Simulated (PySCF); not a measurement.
**CH₉NOSi₂: core binding energies at several levels of theory**

How much do the core binding energies of CH₉NOSi₂ (`C[Si@H](N)O[SiH3]`) depend on the level of theory, and what does each level cost?

The runs use PySCF 2.14.0, with density-fitted response routines of our own; the level of theory stands in each step. All values are computed, except where a source is named. Atoms are numbered from 0 throughout.

## (1) Starting geometry

14 atoms, charge 0, multiplicity 1; geometry from: GFN2-xTB. The atoms were then displaced at random by about 0.01 Å, so the start is not that level's minimum.

Bonds of the start (Å): C0–Si1 1.89, Si1–N2 1.73, Si1–O3 1.66, O3–Si4 1.59, C0–H5 1.11, C0–H6 1.09, C0–H7 1.05, Si1–H8 1.49, N2–H9 0.99, N2–H10 1.02, Si4–H11 1.45, Si4–H12 1.44, Si4–H13 1.47.

## (2) Optimising the geometry at PBE0-D3(BJ)/def2-SVP

The job: settings as JSON, then the geometry in Å.

```
{"job": {"xc": "PBE0", "basis": "def2-SVP", "d3": "d3bj", "grid": 1, "shake": 0.01, "kind": "geom"}, "charge": 0, "multiplicity": 1}
C     -1.776170    -0.932560     0.040520
Si    -0.587540     0.196370     0.971620
N     -0.741270     1.780370     0.294320
O      0.986340    -0.273420     0.735770
Si     2.367920    -0.498120    -0.009700
H     -2.825030    -0.705800     0.333600
H     -1.719600    -0.750130    -1.035590
H     -1.579080    -1.950330     0.223790
H     -0.719900     0.087190     2.450180
H     -1.627170     2.221370     0.276740
H     -0.021250     2.459790     0.534920
H      2.227240    -0.288160    -1.433810
H      2.732690    -1.854490     0.307040
H      3.275660     0.492820     0.582870
```

Run with:

```console
$ OMP_NUM_THREADS=1 python probes_run.py task.json out
```

The driver reads the jobs from task.json and runs them one after another.

The log of the run:

```text
step   0  E = -751.83817004  max force = 0.048772
step   1  E = -751.84849854  max force = 0.008942
step   2  E = -751.84885519  max force = 0.003459
step   3  E = -751.84908471  max force = 0.002597
step   4  E = -751.84943897  max force = 0.006900
step   5  E = -751.84994885  max force = 0.011549
step   6  E = -751.85038567  max force = 0.009482
step   7  E = -751.85070146  max force = 0.003843
step   8  E = -751.85080622  max force = 0.001094
step   9  E = -751.85085264  max force = 0.001523
step  10  E = -751.85096077  max force = 0.003062
step  11  E = -751.85109709  max force = 0.003216
step  12  E = -751.85119470  max force = 0.002901
step  13  E = -751.85129942  max force = 0.001464
step  14  E = -751.85144284  max force = 0.003236
step  15  E = -751.85157523  max force = 0.003987
step  16  E = -751.85184285  max force = 0.003761
step  17  E = -751.85197737  max force = 0.001550
step  18  E = -751.85201828  max force = 0.001025
step  19  E = -751.85206822  max force = 0.001478
step  20  E = -751.85208830  max force = 0.001076
step  21  E = -751.85211732  max force = 0.000401
step  22  E = -751.85212582  max force = 0.000437
optimisation converged
```

Run time: 2.3 min. Hardware: 1 thread of Arm Neoverse V1, shared host; peak memory 0.52 GiB.

Along the way:

```
step  energy from step 0 (eV)  largest force component (eV/Å)
   0                   0.0000                          2.5080
   1                  -0.2811                          0.4598
   2                  -0.2908                          0.1779
   3                  -0.2970                          0.1335
   4                  -0.3066                          0.3548
   5                  -0.3205                          0.5939
   6                  -0.3324                          0.4876
   7                  -0.3410                          0.1976
   8                  -0.3438                          0.0563
   9                  -0.3451                          0.0783
  10                  -0.3481                          0.1575
  11                  -0.3518                          0.1654
  12                  -0.3544                          0.1492
  13                  -0.3573                          0.0753
  14                  -0.3612                          0.1664
  15                  -0.3648                          0.2050
  16                  -0.3721                          0.1934
  17                  -0.3757                          0.0797
  18                  -0.3768                          0.0527
  19                  -0.3782                          0.0760
  20                  -0.3787                          0.0553
  21                  -0.3795                          0.0206
  22                  -0.3798                          0.0225
```

Close pairs (by a distance rule), those that changed most:

```
   bond  before (Å)  after (Å)  change (Å)
 O3–Si4       1.586      1.654      +0.069
Si4–H11       1.446      1.497      +0.051
Si4–H12       1.440      1.490      +0.051
  C0–H7       1.053      1.100      +0.047
Si4–H13       1.469      1.497      +0.028
 C0–Si1       1.885      1.862      -0.023
  N2–H9       0.990      1.013      +0.023
 Si1–O3       1.659      1.677      +0.018
```

The next job starts from the end point, and lists it.

```
                         at the end point                value
  point group (found at 0.08 Å tolerance)                   C1
rotational constants (GHz, main isotopes)  5.109, 1.801, 1.515
                        dipole moment (D)                 1.69
```

## (3) X-ray photoelectron lines: SCAN, X2C

The job: settings as JSON, then the geometry in Å.

```
{"job": {"kind": "xps"}, "charge": 0, "multiplicity": 1}
C     -1.911646    -1.006337     0.198253
Si    -0.573094     0.000916     1.011069
N     -0.658184     1.629131     0.457345
O      0.891776    -0.729402     0.644158
Si     2.293572    -0.240882    -0.086267
H     -2.910890    -0.663375     0.505873
H     -1.839453    -0.922160    -0.898153
H     -1.809027    -2.070830     0.456742
H     -0.673155     0.034657     2.496913
H     -0.829670     1.861092    -0.513363
H     -0.201484     2.387940     0.947867
H      2.054268     0.148951    -1.511811
H      3.259759    -1.375314    -0.056432
H      2.900424     0.930697     0.620184
```

Level: delta-SCF UKS SCAN, pcX-2 on the ionised atom, pcseg-1 elsewhere, spin-free X2C.

The log of the run:

```text
ground state, core basis on atom 0 (C), 154 functions
  cycle   1  E = -753.50652976  |g| = 8.94e-01
  cycle   2  E = -753.11099550  |g| = 1.64e+00
  cycle   3  E = -753.65761109  |g| = 2.46e-01
  cycle   4  E = -753.66990253  |g| = 6.97e-02
  cycle   5  E = -753.67094909  |g| = 2.10e-02
  cycle   6  E = -753.67105397  |g| = 6.41e-03
  cycle   7  E = -753.67106157  |g| = 1.56e-03
  cycle   8  E = -753.67106654  |g| = 3.78e-04
  E(ground) = -753.74360000 Eh
hole in C 1s of atom 0
  cycle   1  E = -742.44413053  |g| = 1.50e+00
  cycle   2  E = -741.95070081  |g| = 1.69e+00
  cycle   3  E = -742.97081759  |g| = 3.09e-01
  cycle   4  E = -742.99671086  |g| = 1.69e-01
  cycle   5  E = -743.00704431  |g| = 5.10e-02
  cycle   6  E = -743.00782320  |g| = 1.95e-02
  cycle   7  E = -743.00796149  |g| = 8.52e-03
  cycle   8  E = -743.00799817  |g| = 1.51e-03
  cycle   9  E = -743.00799897  |g| = 6.25e-04
  cycle  10  E = -743.00799928  |g| = 2.41e-04
  E(ion) = -743.07955232 Eh   <S^2> = 0.7667   hole on atom = 1.000   binding energy = 290.184 eV
ground state, core basis on atom 1 (Si), 165 functions
  cycle   1  E = -753.77746632  |g| = 2.90e-01
  cycle   2  E = -753.77753658  |g| = 5.10e-02
  cycle   3  E = -753.77756309  |g| = 3.99e-02
  cycle   4  E = -753.77786770  |g| = 6.23e-03
  cycle   5  E = -753.77787614  |g| = 1.25e-03
  cycle   6  E = -753.77787672  |g| = 2.93e-04
  E(ground) = -753.80915259 Eh
hole in Si 1s of atom 1
  cycle   1  E = -684.83622306  |g| = 4.35e+00
  cycle   2  E = -684.92641559  |g| = 2.16e+00
  cycle   3  E = -685.53037118  |g| = 8.10e-01
  cycle   4  E = -685.85262481  |g| = 2.77e-01
  cycle   5  E = -685.88047333  |g| = 1.14e-01
  cycle   6  E = -685.88611708  |g| = 2.85e-02
  cycle   7  E = -685.88629214  |g| = 1.86e-02
  cycle   8  E = -685.88643739  |g| = 5.66e-03
  cycle   9  E = -685.88644756  |g| = 2.20e-03
  cycle  10  E = -685.88645066  |g| = 2.44e-04
  E(ion) = -685.92605313 Eh   <S^2> = 0.7520   hole on atom = 1.000   binding energy = 1847.193 eV
hole in Si 2p of atom 1
  cycle   1  E = -749.50185058  |g| = 1.24e+00
  cycle   2  E = -749.35672841  |g| = 1.15e+00
  cycle   3  E = -749.77726625  |g| = 3.01e-01
  cycle   4  E = -749.81884664  |g| = 1.07e-01
  cycle   5  E = -749.82240994  |g| = 4.90e-02
  cycle   6  E = -749.82345355  |g| = 1.42e-02
  cycle   7  E = -749.82350957  |g| = 8.35e-03
  cycle   8  E = -749.82353664  |g| = 1.88e-03
  cycle   9  E = -749.82353781  |g| = 3.43e-04
  E(ion) = -749.86581705 Eh   <S^2> = 0.7519   hole on atom = 1.003   binding energy = 107.304 eV
  2p3/2 = 107.122 eV   2p1/2 = 107.748 eV
ground state, core basis on atom 2 (N), 154 functions
  cycle   1  E = -753.68554826  |g| = 7.74e-02
  cycle   2  E = -753.68550696  |g| = 3.28e-02
  cycle   3  E = -753.68553420  |g| = 3.22e-02
  cycle   4  E = -753.68573995  |g| = 5.12e-03
  cycle   5  E = -753.68574826  |g| = 4.09e-04
  E(ground) = -753.75639442 Eh
hole in N 1s of atom 2
  cycle   1  E = -738.11606705  |g| = 1.86e+00
  cycle   2  E = -737.62168988  |g| = 1.98e+00
  cycle   3  E = -738.76814888  |g| = 3.71e-01
  cycle   4  E = -738.78483305  |g| = 2.74e-01
  cycle   5  E = -738.81331205  |g| = 5.37e-02
  cycle   6  E = -738.81427392  |g| = 1.90e-02
  cycle   7  E = -738.81446496  |g| = 4.38e-03
  cycle   8  E = -738.81447483  |g| = 1.40e-03
  cycle   9  E = -738.81447705  |g| = 5.00e-04
  cycle  10  E = -738.81447599  |g| = 1.60e-04
  E(ion) = -738.88434504 Eh   <S^2> = 0.7642   hole on atom = 1.000   binding energy = 404.689 eV
ground state, core basis on atom 3 (O), 154 functions
  cycle   1  E = -753.70573884  |g| = 1.10e-01
  cycle   2  E = -753.70352298  |g| = 1.30e-01
  cycle   3  E = -753.70603048  |g| = 5.13e-02
  cycle   4  E = -753.70647469  |g| = 7.45e-03
  cycle   5  E = -753.70648425  |g| = 1.84e-03
  cycle   6  E = -753.70648664  |g| = 1.84e-04
  E(ground) = -753.77650966 Eh
hole in O 1s of atom 3
  cycle   1  E = -733.12004398  |g| = 2.23e+00
  cycle   2  E = -732.54960939  |g| = 2.26e+00
  cycle   3  E = -733.86948497  |g| = 4.83e-01
  cycle   4  E = -733.89829219  |g| = 3.44e-01
  cycle   5  E = -733.95525633  |g| = 6.85e-02
  cycle   6  E = -733.95720113  |g| = 1.83e-02
  cycle   7  E = -733.95737698  |g| = 5.61e-03
  cycle   8  E = -733.95739351  |g| = 1.53e-03
  cycle   9  E = -733.95739591  |g| = 5.02e-04
  cycle  10  E = -733.95739547  |g| = 1.22e-04
  E(ion) = -734.02688120 Eh   <S^2> = 0.7622   hole on atom = 1.000   binding energy = 537.415 eV
ground state, core basis on atom 4 (Si), 165 functions
  cycle   1  E = -753.76910754  |g| = 3.09e-01
  cycle   2  E = -753.76354798  |g| = 2.09e-01
  cycle   3  E = -753.76449764  |g| = 1.90e-01
  cycle   4  E = -753.77134213  |g| = 1.79e-02
  cycle   5  E = -753.77139649  |g| = 4.45e-03
  cycle   6  E = -753.77140106  |g| = 9.00e-04
  cycle   7  E = -753.77139948  |g| = 2.18e-04
  E(ground) = -753.80273113 Eh
hole in Si 1s of atom 4
  cycle   1  E = -684.83070413  |g| = 4.35e+00
  cycle   2  E = -683.53291210  |g| = 2.45e+00
  cycle   3  E = -683.48029250  |g| = 2.05e+00
  cycle   4  E = -685.78094461  |g| = 4.31e-01
  cycle   5  E = -685.78685205  |g| = 4.80e-01
  cycle   6  E = -685.87608768  |g| = 7.81e-02
  cycle   7  E = -685.87883707  |g| = 3.54e-02
  cycle   8  E = -685.87944626  |g| = 1.02e-02
  cycle   9  E = -685.87949262  |g| = 3.44e-03
  cycle  10  E = -685.87949705  |g| = 7.94e-04
  cycle  11  E = -685.87949806  |g| = 2.34e-04
  E(ion) = -685.91907127 Eh   <S^2> = 0.7523   hole on atom = 1.000   binding energy = 1847.208 eV
hole in Si 2p of atom 4
  cycle   1  E = -749.49221181  |g| = 1.23e+00
  cycle   2  E = -748.26084728  |g| = 1.57e+00
  cycle   3  E = -749.49845260  |g| = 7.85e-01
  cycle   4  E = -749.79215877  |g| = 1.50e-01
  cycle   5  E = -749.79989986  |g| = 1.46e-01
  cycle   6  E = -749.80753809  |g| = 5.56e-02
  cycle   7  E = -749.80877199  |g| = 1.06e-02
  cycle   8  E = -749.80882573  |g| = 3.24e-03
  cycle   9  E = -749.80882872  |g| = 8.52e-04
  cycle  10  E = -749.80883056  |g| = 2.89e-04
  E(ion) = -749.85141078 Eh   <S^2> = 0.7514   hole on atom = 1.003   binding energy = 107.521 eV
  2p3/2 = 107.280 eV   2p1/2 = 107.905 eV
```

Run time: 49 s. Hardware: 1 thread of Arm Neoverse V1, shared host; peak memory 0.62 GiB.

Binding energies by hole, beside the orbital energy of the ground state; the difference holds orbital relaxation and, for a density functional, its self-interaction error:

```
       hole  stands for                   environment  ΔSCF (eV; 2p as the shell's mean)  −ε (eV)   ⟨S²⟩
  C1s on C0          C0    methyl carbon bonded to Si                             290.18    273.1  0.767
Si1s on Si1         Si1  silicon bonded to C, N, O, H                            1847.19   1793.8  0.752
Si2p on Si1         Si1  silicon bonded to C, N, O, H                             107.33     96.5  0.752
  N1s on N2          N2    nitrogen bonded to Si, 2 H                             404.69    385.5  0.764
  O1s on O3          O3         oxygen bonded to 2 Si                             537.41    516.2  0.762
Si1s on Si4         Si4      silicon bonded to O, 3 H                            1847.21   1793.8  0.752
Si2p on Si4         Si4      silicon bonded to O, 3 H                             107.49     96.5  0.751
```

With the spin-orbit splitting: Si1 2p3/2 107.12, 2p1/2 107.75 eV; Si4 2p3/2 107.28, 2p1/2 107.91 eV. The table gives each 2p level as the mean over the whole 2p shell (two parts 2p3/2, one part 2p1/2), which differs a little from the single hole in the log.

## (4) Core holes by ΔSCF: B3LYP, X2C

Settings changed since step 3:

```diff
@@ -1,2 +1,2 @@
-{"job": {"kind": "xps"}, "charge": 0, "multiplicity": 1}
+{"job": {"kind": "xps", "xc": "B3LYP"}, "charge": 0, "multiplicity": 1}
 C     -1.911646    -1.006337     0.198253
```

Method: delta-SCF UKS B3LYP, pcX-2 on the ionised atom, pcseg-1 elsewhere, spin-free X2C.

The log of the run:

```text
ground state, core basis on atom 0 (C), 154 functions
  cycle   1  E = -753.65710157  |g| = 8.67e-01
  cycle   2  E = -753.36446886  |g| = 1.48e+00
  cycle   3  E = -753.80037398  |g| = 1.76e-01
  cycle   4  E = -753.80627327  |g| = 6.06e-02
  cycle   5  E = -753.80703588  |g| = 1.46e-02
  cycle   6  E = -753.80708337  |g| = 3.78e-03
  cycle   7  E = -753.80708574  |g| = 6.57e-04
  cycle   8  E = -753.80708758  |g| = 1.24e-04
  E(ground) = -753.80648701 Eh
hole in C 1s of atom 0
  cycle   1  E = -742.58352690  |g| = 1.51e+00
  cycle   2  E = -742.19292030  |g| = 1.64e+00
  cycle   3  E = -743.11491713  |g| = 2.50e-01
  cycle   4  E = -743.13500719  |g| = 1.12e-01
  cycle   5  E = -743.13962920  |g| = 2.70e-02
  cycle   6  E = -743.13988378  |g| = 9.05e-03
  cycle   7  E = -743.13991673  |g| = 2.63e-03
  cycle   8  E = -743.13992117  |g| = 6.79e-04
  cycle   9  E = -743.13992141  |g| = 2.61e-04
  E(ion) = -743.13936410 Eh   <S^2> = 0.7594   hole on atom = 1.000   binding energy = 290.267 eV
ground state, core basis on atom 1 (Si), 165 functions
  cycle   1  E = -753.88608216  |g| = 1.69e-01
  cycle   2  E = -753.88625575  |g| = 4.69e-02
  cycle   3  E = -753.88641536  |g| = 2.35e-02
  cycle   4  E = -753.88650762  |g| = 2.91e-03
  cycle   5  E = -753.88650983  |g| = 7.19e-04
  cycle   6  E = -753.88650928  |g| = 8.29e-05
  E(ground) = -753.88620376 Eh
hole in Si 1s of atom 1
  cycle   1  E = -684.98354386  |g| = 4.39e+00
  cycle   2  E = -685.27208940  |g| = 2.04e+00
  cycle   3  E = -685.82819552  |g| = 6.75e-01
  cycle   4  E = -686.02212047  |g| = 2.57e-01
  cycle   5  E = -686.04717755  |g| = 9.21e-02
  cycle   6  E = -686.05083374  |g| = 1.41e-02
  cycle   7  E = -686.05087133  |g| = 1.03e-02
  cycle   8  E = -686.05091429  |g| = 1.53e-03
  cycle   9  E = -686.05091549  |g| = 4.18e-04
  E(ion) = -686.05067042 Eh   <S^2> = 0.7516   hole on atom = 1.000   binding energy = 1845.899 eV
hole in Si 2p of atom 1
  cycle   1  E = -749.61645926  |g| = 1.23e+00
  cycle   2  E = -749.58482953  |g| = 1.04e+00
  cycle   3  E = -749.91328765  |g| = 2.31e-01
  cycle   4  E = -749.93619780  |g| = 8.75e-02
  cycle   5  E = -749.93873721  |g| = 3.37e-02
  cycle   6  E = -749.93923422  |g| = 7.31e-03
  cycle   7  E = -749.93925610  |g| = 1.61e-03
  cycle   8  E = -749.93925632  |g| = 6.93e-04
  cycle   9  E = -749.93925713  |g| = 1.40e-04
  E(ion) = -749.93903676 Eh   <S^2> = 0.7515   hole on atom = 1.002   binding energy = 107.408 eV
  2p3/2 = 107.170 eV   2p1/2 = 107.791 eV
ground state, core basis on atom 2 (N), 154 functions
  cycle   1  E = -753.82053431  |g| = 5.53e-02
  cycle   2  E = -753.82052217  |g| = 2.40e-02
  cycle   3  E = -753.82053764  |g| = 2.36e-02
  cycle   4  E = -753.82064639  |g| = 3.90e-03
  cycle   5  E = -753.82064707  |g| = 7.79e-04
  cycle   6  E = -753.82064824  |g| = 1.85e-04
  E(ground) = -753.82005446 Eh
hole in N 1s of atom 2
  cycle   1  E = -738.26133400  |g| = 1.87e+00
  cycle   2  E = -737.87288370  |g| = 1.93e+00
  cycle   3  E = -738.92245142  |g| = 2.94e-01
  cycle   4  E = -738.93901394  |g| = 1.79e-01
  cycle   5  E = -738.95090319  |g| = 3.13e-02
  cycle   6  E = -738.95123477  |g| = 9.22e-03
  cycle   7  E = -738.95127873  |g| = 2.18e-03
  cycle   8  E = -738.95127957  |g| = 5.69e-04
  cycle   9  E = -738.95128102  |g| = 2.22e-04
  E(ion) = -738.95087078 Eh   <S^2> = 0.7582   hole on atom = 1.000   binding energy = 404.611 eV
ground state, core basis on atom 3 (O), 154 functions
  cycle   1  E = -753.84013918  |g| = 7.15e-02
  cycle   2  E = -753.83970188  |g| = 6.27e-02
  cycle   3  E = -753.84016436  |g| = 3.66e-02
  cycle   4  E = -753.84038957  |g| = 2.22e-03
  cycle   5  E = -753.84039135  |g| = 3.14e-04
  E(ground) = -753.84021285 Eh
hole in O 1s of atom 3
  cycle   1  E = -733.26971529  |g| = 2.24e+00
  cycle   2  E = -732.86336924  |g| = 2.20e+00
  cycle   3  E = -734.05655065  |g| = 3.60e-01
  cycle   4  E = -734.07714945  |g| = 2.30e-01
  cycle   5  E = -734.10047869  |g| = 3.84e-02
  cycle   6  E = -734.10103478  |g| = 8.95e-03
  cycle   7  E = -734.10107613  |g| = 2.25e-03
  cycle   8  E = -734.10107896  |g| = 4.61e-04
  E(ion) = -734.10104297 Eh   <S^2> = 0.7568   hole on atom = 1.000   binding energy = 537.130 eV
ground state, core basis on atom 4 (Si), 165 functions
  cycle   1  E = -753.87936064  |g| = 1.80e-01
  cycle   2  E = -753.87792705  |g| = 1.22e-01
  cycle   3  E = -753.87894446  |g| = 8.87e-02
  cycle   4  E = -753.88038162  |g| = 1.13e-02
  cycle   5  E = -753.88040194  |g| = 2.12e-03
  cycle   6  E = -753.88040355  |g| = 3.57e-04
  E(ground) = -753.88011735 Eh
hole in Si 1s of atom 4
  cycle   1  E = -684.97832968  |g| = 4.39e+00
  cycle   2  E = -684.69157862  |g| = 2.25e+00
  cycle   3  E = -685.47528581  |g| = 1.04e+00
  cycle   4  E = -686.00288594  |g| = 3.13e-01
  cycle   5  E = -686.03033624  |g| = 1.82e-01
  cycle   6  E = -686.04347130  |g| = 5.42e-02
  cycle   7  E = -686.04457022  |g| = 1.28e-02
  cycle   8  E = -686.04464253  |g| = 2.78e-03
  cycle   9  E = -686.04464622  |g| = 8.24e-04
  cycle  10  E = -686.04464708  |g| = 2.65e-04
  E(ion) = -686.04432352 Eh   <S^2> = 0.7517   hole on atom = 1.000   binding energy = 1845.906 eV
hole in Si 2p of atom 4
  cycle   1  E = -749.60969919  |g| = 1.22e+00
  cycle   2  E = -749.51669063  |g| = 1.05e+00
  cycle   3  E = -749.88099000  |g| = 3.10e-01
  cycle   4  E = -749.92389330  |g| = 1.08e-01
  cycle   5  E = -749.92825722  |g| = 3.28e-02
  cycle   6  E = -749.92878077  |g| = 6.73e-03
  cycle   7  E = -749.92880141  |g| = 2.26e-03
  cycle   8  E = -749.92880300  |g| = 1.08e-03
  cycle   9  E = -749.92880425  |g| = 3.79e-04
  E(ion) = -749.92849389 Eh   <S^2> = 0.7517   hole on atom = 1.002   binding energy = 107.529 eV
  2p3/2 = 107.294 eV   2p1/2 = 107.914 eV
```

It took 59 s on 1 thread of Arm Neoverse V1, shared host; peak memory 0.72 GiB.

The holes in one table. −ε is the ground-state orbital energy:

```
       hole  stands for                   environment  ΔSCF (eV; 2p as the shell's mean)  −ε (eV)   ⟨S²⟩
  C1s on C0          C0    methyl carbon bonded to Si                             290.27    276.5  0.759
Si1s on Si1         Si1  silicon bonded to C, N, O, H                            1845.90   1803.3  0.752
Si2p on Si1         Si1  silicon bonded to C, N, O, H                             107.38     99.1  0.751
  N1s on N2          N2    nitrogen bonded to Si, 2 H                             404.61    389.3  0.758
  O1s on O3          O3         oxygen bonded to 2 Si                             537.13    520.4  0.757
Si1s on Si4         Si4      silicon bonded to O, 3 H                            1845.91   1803.3  0.752
Si2p on Si4         Si4      silicon bonded to O, 3 H                             107.50     99.1  0.752
```

With the spin-orbit splitting: Si1 2p3/2 107.17, 2p1/2 107.79 eV; Si4 2p3/2 107.29, 2p1/2 107.91 eV. The table gives each 2p level as the mean over the whole 2p shell (two parts 2p3/2, one part 2p1/2), which differs a little from the single hole in the log.

[end of part 1 of 4]
